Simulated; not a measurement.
**SiGeW3: what a guessed cell relaxes into**

The task: take a trial cell of SiGeW3 to zero force and stress.

Computed with an electronic-structure code (DFT PBE, scalar-relativistic, plane waves, PAW, unless a step's input says otherwise).

### Step 1. The structure to begin with

Symmetry: P4mm, No. 99, tetragonal system. Conventional cell: a = 4.499 Å, b = 4.499 Å, c = 4.745 Å, α = 90.00°, β = 90.00°, γ = 90.00°. Si (site symmetry 4mm) has 4 W at 2.55 Å as nearest neighbours. Ge (site symmetry 4mm) is surrounded by 1 W at 1.90 Å. W (site symmetry 2mm) is surrounded by 2 W at 2.34 Å and 2 Si at 2.55 Å. W (site symmetry 4mm) is surrounded by 1 Ge at 1.90 Å.

Structure file:

```cif
data_structure
_symmetry_space_group_name_H-M 'P4mm'
_symmetry_Int_Tables_number 99
_cell_length_a 4.4985
_cell_length_b 4.4985
_cell_length_c 4.7447
_cell_angle_alpha 90.000
_cell_angle_beta 90.000
_cell_angle_gamma 90.000
_cell_volume 96.02
loop_
_atom_site_label
_atom_site_type_symbol
_atom_site_symmetry_multiplicity
_atom_site_Wyckoff_symbol
_atom_site_fract_x
_atom_site_fract_y
_atom_site_fract_z
_atom_site_occupancy
Si1 Si 1 a 0.00000 0.00000 0.48715 1
Ge1 Ge 1 b 0.50000 0.50000 0.20064 1
W1 W 2 c 0.50000 0.00000 0.73917 1
W2 W 1 b 0.50000 0.50000 0.60033 1
```

Recipe of the guess: random cell by space group and Wyckoff sites (P4mm, No. 99). The dimensions are guesses.

### Step 2. Probe: one point on a coarse mesh

The input, input.yaml:

```yaml
crystal:
  lattice:
    - [4.49850146, 0.0, 0.0]
    - [0.0, 4.49850146, 0.0]
    - [0.0, 0.0, 4.7446626]
  atoms:
    - { symbol: Si, position: [0.0, 0.0, 0.4871479] }
    - { symbol: Ge, position: [0.5, 0.5, 0.20064495] }
    - { symbol: W, position: [0.5, 0.0, 0.73916764] }
    - { symbol: W, position: [0.0, 0.5, 0.73916764] }
    - { symbol: W, position: [0.5, 0.5, 0.60033119] }
basis:
  ecutwfc: 420
kpoints:
  mp_grid: { grid: [4, 4, 4] }
hamiltonian:
  xc: pbe
scf:
  occupations: { method: gaussian, width: 0.1 }
  lower_state_search: "off"
output:
  forces: true
  stress: true
  eigenvalues: true
```

On the command line:

```
$ dft run input.yaml --threads 1 --pin off --max-ram 2560MiB --backend cpu --events-out ev --progress --plain --runs-dir out
```

The log of the run, shortened:

```text
[...]
SCF converged after 8 iterations
Free energy (F): -36073.011582 eV
[...]
E sigma→0 (E₀):  -36072.999112 eV
Entropy (-TS):   -0.024942 eV (-4.988 meV/atom)
Fermi energy:    14.204440 eV
[...]
--- Forces (eV/Å), atoms counted from 1 ---
  atom   1  Si    -0.00000000     0.00000000    -0.05566965
  atom   2  Ge    -0.00000000     0.00000000   -23.22989261
  atom   3  W     -0.00000000     0.00000000     2.78446229
  atom   4  W     -0.00000000     0.00000000     2.78446229
  atom   5  W      0.00000000     0.00000000    17.71658720
[...]
--- Stress (GPa, compression-positive) ---
       19.261777       0.000000      -0.000000
        0.000000      19.261777       0.000000
       -0.000000       0.000000      70.439994
  P = ⅓ Tr σ = 36.3212 GPa (363.212 kbar)
--- Band table (eV; the first three rows and the last of 18) ---
[...]
```

It took 4.3 s on 1 thread of Arm Neoverse V2, shared host; peak memory 0.33 GiB.

Read-out: pressure 36.3 GPa, largest force 23.23 eV/Å, gap on this mesh none (metal). A cheap, loose relaxation comes first.

[end of part 1 of 4]
